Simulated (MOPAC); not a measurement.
# AM1 run of C2H6OSi (SMILES [SiH3]C1CO1)

What is the adiabatic ionisation energy of C2H6OSi at AM1? 

Program for the calculation: MOPAC 23.2.5.

4 further runs of the same task are left out: 4 set aside as unsound or not needed.

### Step 1. The molecule

C2H6OSi has 10 atoms, charge 0, and is taken as a singlet. SMILES: `[SiH3]C1CO1`. All atoms were displaced at random from a relaxed shape. The run starts from this shape.

Bond lengths: Si1–C2 1.874 Å, C2–C3 1.454 Å, C2–O4 1.430 Å, C3–O4 1.407 Å, Si1–H5 1.502 Å, Si1–H6 1.478 Å, Si1–H7 1.488 Å, C2–H8 1.104 Å, C3–H9 1.091 Å, C3–H10 1.095 Å. Some angles: Si1–C2–C3 121.1°, Si1–C2–O4 115.3°, C3–C2–O4 58.4°, C2–C3–O4 59.9°, C2–O4–C3 61.7°, Si1–C2–H8 118.7°, C3–C2–H8 115.6°, O4–C2–H8 112.5°, C2–Si1–H5 108.4°, C2–Si1–H6 111.1°.

### Step 2. A structure relaxation at AM1

run.mop

```
SINGLET BONDS CYCLES=300 DISP MULLIK GNORM=0.05 AM1 AUX(PRECISION=6) THREADS=1
C2H6OSi

Si    -0.133348     1.411311     0.190095
C     -0.523855    -0.414722     0.031865
C      0.507329    -1.375937    -0.325642
O      0.086847    -1.258280     1.011819
H     -0.546710     2.096757    -1.081019
H     -0.868479     2.016990     1.320540
H      1.334613     1.562434     0.380780
H     -1.559966    -0.717306    -0.199391
H      1.529901    -1.045977    -0.514049
H      0.225211    -2.320948    -0.801851
```

The run is started by

```sh
$ mopac run.mop
```

run.out:

```text
MOPAC v23.2.5
AM1 CALCULATION RESULTS
[...]
 *  GNORM      - EXIT WHEN GRADIENT NORM DROPS BELOW 0.050
[...]
           Empirical Formula: C2 H6 O Si  =    10 atoms
      MOLECULAR POINT GROUP   :   C1
[...]
 CYCLE:     1 TIME:   0.004 TIME LEFT:  2.00D  GRAD.:    84.328 HEAT: -1.153978
[...]
 CYCLE:    53 TIME:   0.000 TIME LEFT:  2.00D  GRAD.:     0.047 HEAT: -4.345462
[...]
     SCF FIELD WAS ACHIEVED
[...]
                              SUM =         -4.34546 KCAL/MOL = FINAL HEAT OF FORMATION
          TOTAL ENERGY            =       -740.95993 EV
          ELECTRONIC ENERGY       =      -2252.44821 EV
          CORE-CORE REPULSION     =       1511.48828 EV
          COSMO AREA              =        116.87 SQUARE ANGSTROMS
          COSMO VOLUME            =        106.48 CUBIC ANGSTROMS
          GRADIENT NORM           =          0.04735          =       0.01497 PER ATOM
          IONIZATION POTENTIAL    =         11.039641 EV
          HOMO LUMO ENERGIES (EV) =        -11.040  1.261
          NO. OF FILLED LEVELS    =         12
          MOLECULAR WEIGHT        =         74.1543         POINT GROUP:  C1
[...]
                             CARTESIAN COORDINATES
   1   Si       -0.140917098     1.378571570     0.185610588
   2    C       -0.504298117    -0.369263401     0.021775709
   3    C        0.517222927    -1.389964779    -0.331656743
   4    O        0.079456700    -1.233422119     1.019548124
   5    H       -0.566590613     2.076069536    -1.027439495
   6    H       -0.862728754     1.950272578     1.321301252
   7    H        1.291678887     1.602781409     0.371558295
   8    H       -1.564841766    -0.624027232    -0.190212295
   9    H        1.570230194    -1.105456386    -0.515901792
  10    H        0.214555557    -2.342407070    -0.805825912
           Empirical Formula: C2 H6 O Si  =    10 atoms
[...]
              NET ATOMIC CHARGES AND DIPOLE CONTRIBUTIONS
  ATOM NO.   TYPE          CHARGE      No. of ELECS.   s-Pop       p-Pop
    1         Si           0.862994        3.1370     0.82487     2.31214
    2          C          -0.365256        4.3653     1.28169     3.08357
    3          C          -0.079629        4.0796     1.23717     2.84246
    4          O          -0.244652        6.2447     1.92077     4.32388
    5          H          -0.184135        1.1841     1.18413
    6          H          -0.170702        1.1707     1.17070
    7          H          -0.176458        1.1765     1.17646
    8          H           0.121247        0.8788     0.87875
    9          H           0.117899        0.8821     0.88210
   10          H           0.118692        0.8813     0.88131
 DIPOLE           X         Y         Z       TOTAL
 POINT-CHG.     0.223     1.225    -1.692     2.101
 HYBRID        -0.213    -0.850     0.016     0.876
 SUM            0.011     0.375    -1.676     1.717
[...]
 * JOB ENDED NORMALLY *
[...]
```

It took 0.12 s on 1 thread of Arm Neoverse V2, shared host.

Steps, from the record of the run:

```csv
step,energy from the first frame kept (eV),largest force (eV/Å)
0,0.0000,2.3164
3,-0.1066,1.4079
6,-0.1336,0.2341
9,-0.1368,0.0652
12,-0.1372,0.0292
15,-0.1377,0.0269
18,-0.1380,0.0277
21,-0.1383,0.0163
24,-0.1383,0.0043
27,-0.1383,0.0024
30,-0.1383,0.0017
33,-0.1383,0.0022
36,-0.1383,0.0058
39,-0.1384,0.0040
42,-0.1384,0.0032
45,-0.1384,0.0015
48,-0.1384,0.0011
51,-0.1384,0.0012
52,-0.1384,0.0009
```

After the run. Bond lengths: Si1–C2 1.793 Å, C2–C3 1.487 Å, C2–O4 1.443 Å, C3–O4 1.429 Å, Si1–H5 1.463 Å, Si1–H6 1.462 Å, Si1–H7 1.462 Å, C2–H8 1.111 Å, C3–H9 1.106 Å, C3–H10 1.106 Å. Some angles: Si1–C2–C3 123.5°, Si1–C2–O4 116.0°, C3–C2–O4 58.4°, C2–C3–O4 59.3°, C2–O4–C3 62.3°, Si1–C2–H8 115.8°, C3–C2–H8 116.9°, O4–C2–H8 112.4°, C2–Si1–H5 109.3°, C2–Si1–H6 110.6°.

### Step 3. The doublet cation: a structure relaxation at AM1

mol.mop

```
AM1 DISP DOUBLET GNORM=0.05 CHARGE=1 CYCLES=300 THREADS=1 AUX(PRECISION=6)
optimise of C2H6OSi

Si -0.140917 1 1.378572 1 0.185611 1
C -0.504298 1 -0.369263 1 0.021776 1
C 0.517223 1 -1.389965 1 -0.331657 1
O 0.079457 1 -1.233422 1 1.019548 1
H -0.566591 1 2.076070 1 -1.027439 1
H -0.862729 1 1.950273 1 1.321301 1
H 1.291679 1 1.602781 1 0.371558 1
H -1.564842 1 -0.624027 1 -0.190212 1
H 1.570230 1 -1.105456 1 -0.515902 1
H 0.214556 1 -2.342407 1 -0.805826 1
```

The run is started by

```sh
$ mopac mol.mop
```

mol.out:

```text
MOPAC v23.2.5
AM1 CALCULATION RESULTS
[...]
 *  GNORM      - EXIT WHEN GRADIENT NORM DROPS BELOW 0.050
[...]
           Empirical Formula: C2 H6 O Si  =    10 atoms
      MOLECULAR POINT GROUP   :   C1
[...]
 CYCLE:     1 TIME:   0.004 TIME LEFT:  2.00D  GRAD.:    61.679 HEAT:  233.0989
[...]
 CYCLE:    99 TIME:   0.004 TIME LEFT:  2.00D  GRAD.:     0.033 HEAT:  225.3317
[...]
     SCF FIELD WAS ACHIEVED
[...]
                              SUM =        225.33169 KCAL/MOL = FINAL HEAT OF FORMATION
          TOTAL ENERGY            =       -731.00019 EV
          ELECTRONIC ENERGY       =      -2193.26460 EV
          CORE-CORE REPULSION     =       1462.26441 EV
          COSMO AREA              =        122.72 SQUARE ANGSTROMS
          COSMO VOLUME            =        112.80 CUBIC ANGSTROMS
          GRADIENT NORM           =          0.03301          =       0.01044 PER ATOM
          IONIZATION POTENTIAL    =         16.438668 EV
          ALPHA SOMO LUMO (EV)    =        -16.439 -6.253
          BETA  SOMO LUMO (EV)    =        -17.324 -8.301
          NO. OF ALPHA ELECTRONS  =         12
          NO. OF BETA  ELECTRONS  =         11
          MOLECULAR WEIGHT        =         74.1543         POINT GROUP:  C1
[...]
                             CARTESIAN COORDINATES
   1   Si       -0.151698879     1.683538862     0.183290148
   2    C       -0.438920413    -0.525455629     0.064321151
   3    C        0.583626901    -1.513440601    -0.349380899
   4    O       -0.018298677    -1.413786906     0.997890531
   5    H       -0.813086528     2.041351181    -1.050111318
   6    H       -0.842693895     1.964933435     1.420685863
   7    H        1.293669729     1.673629986     0.195201628
   8    H       -1.524903650    -0.368426125    -0.121126443
   9    H        1.657371061    -1.239162447    -0.387049318
  10    H        0.303420997    -2.440890254    -0.891266042
           Empirical Formula: C2 H6 O Si  =    10 atoms
[...]
              NET ATOMIC CHARGES AND DIPOLE CONTRIBUTIONS
  ATOM NO.   TYPE          CHARGE      No. of ELECS.   s-Pop       p-Pop
    1         Si           1.101186        2.8988     0.92800     1.97081
    2          C          -0.278195        4.2782     1.33078     2.94742
    3          C          -0.028152        4.0282     1.26922     2.75893
    4          O          -0.021632        6.0216     1.91481     4.10682
    5          H          -0.136941        1.1369     1.13694
    6          H          -0.130071        1.1301     1.13007
    7          H          -0.136762        1.1368     1.13676
    8          H           0.258270        0.7417     0.74173
    9          H           0.183499        0.8165     0.81650
   10          H           0.188798        0.8112     0.81120
 DIPOLE           X         Y         Z       TOTAL
 POINT-CHG.    -0.060     2.408    -1.889     3.061
 HYBRID        -0.342    -0.740     0.152     0.829
 SUM           -0.402     1.668    -1.737     2.442
[...]
                    (S**2)  =    0.753623
[...]
 * JOB ENDED NORMALLY *
[...]
```

Wall time 0.26 s (1 thread of Arm Neoverse V2, shared host).

Step by step:

```csv
step,energy from the first frame kept (eV),largest force (eV/Å)
0,0.0000,1.5316
4,-0.2301,1.9493
8,-0.3112,0.3780
12,-0.3211,0.0680
16,-0.3233,0.0738
20,-0.3264,0.0630
24,-0.3292,0.0223
28,-0.3300,0.0283
32,-0.3335,0.2301
36,-0.3358,0.0300
40,-0.3363,0.0158
44,-0.3364,0.0054
48,-0.3364,0.0021
52,-0.3364,0.0014
56,-0.3364,0.0025
60,-0.3363,0.0940
64,-0.3364,0.0599
68,-0.3365,0.0097
72,-0.3365,0.0394
76,-0.3366,0.0053
80,-0.3367,0.0251
84,-0.3367,0.0055
88,-0.3366,0.0510
92,-0.3367,0.0354
96,-0.3368,0.0012
98,-0.3368,0.0012
```

After the run. Bond lengths: Si1–C2 2.231 Å, C2–C3 1.481 Å, C2–O4 1.356 Å, C3–O4 1.479 Å, Si1–H5 1.445 Å, Si1–H6 1.445 Å, Si1–H7 1.445 Å, C2–H8 1.113 Å, C3–H9 1.109 Å, C3–H10 1.110 Å. Some angles: Si1–C2–C3 125.9°, Si1–C2–O4 124.9°, C3–C2–O4 62.7°, C2–C3–O4 54.5°, C2–O4–C3 62.8°, Si1–C2–H8 89.7°, C3–C2–H8 136.2°, O4–C2–H8 120.7°, C2–Si1–H5 98.1°, C2–Si1–H6 100.2°.

### Step 4. Summary of results

At AM1:

| quantity | value |
| --- | --- |
| run 1, AM1: total energy at the end | -27.22978 Eh |
| run 1, AM1: dipole moment | 1.72 D |
| run 1, AM1: HOMO energy | -11.04 eV |
| run 1, AM1: LUMO energy | 1.26 eV |
| run 1, AM1: HOMO–LUMO gap | 12.30 eV |
| run 1, AM1: heat of formation | -4.3 kcal/mol |
| doublet cation: total energy at the end | -26.86376 Eh |
| doublet cation: HOMO energy (over α and β) | -16.44 eV |
| doublet cation: LUMO energy (over α and β) | -8.30 eV |
| doublet cation: heat of formation | 225.3 kcal/mol |
| doublet cation: ⟨S²⟩ | 0.754 |
| adiabatic ionisation energy (to the doublet cation, no zero-point term) | 9.960 eV |

The adiabatic ionisation energy (to the doublet cation, no zero-point term) is 9.96 eV (961 kJ/mol). The optimisation (run 1, AM1) took 52 steps and changed the energy by -0.138 eV. The optimisation (doublet cation) took 98 steps and changed the energy by -0.337 eV.
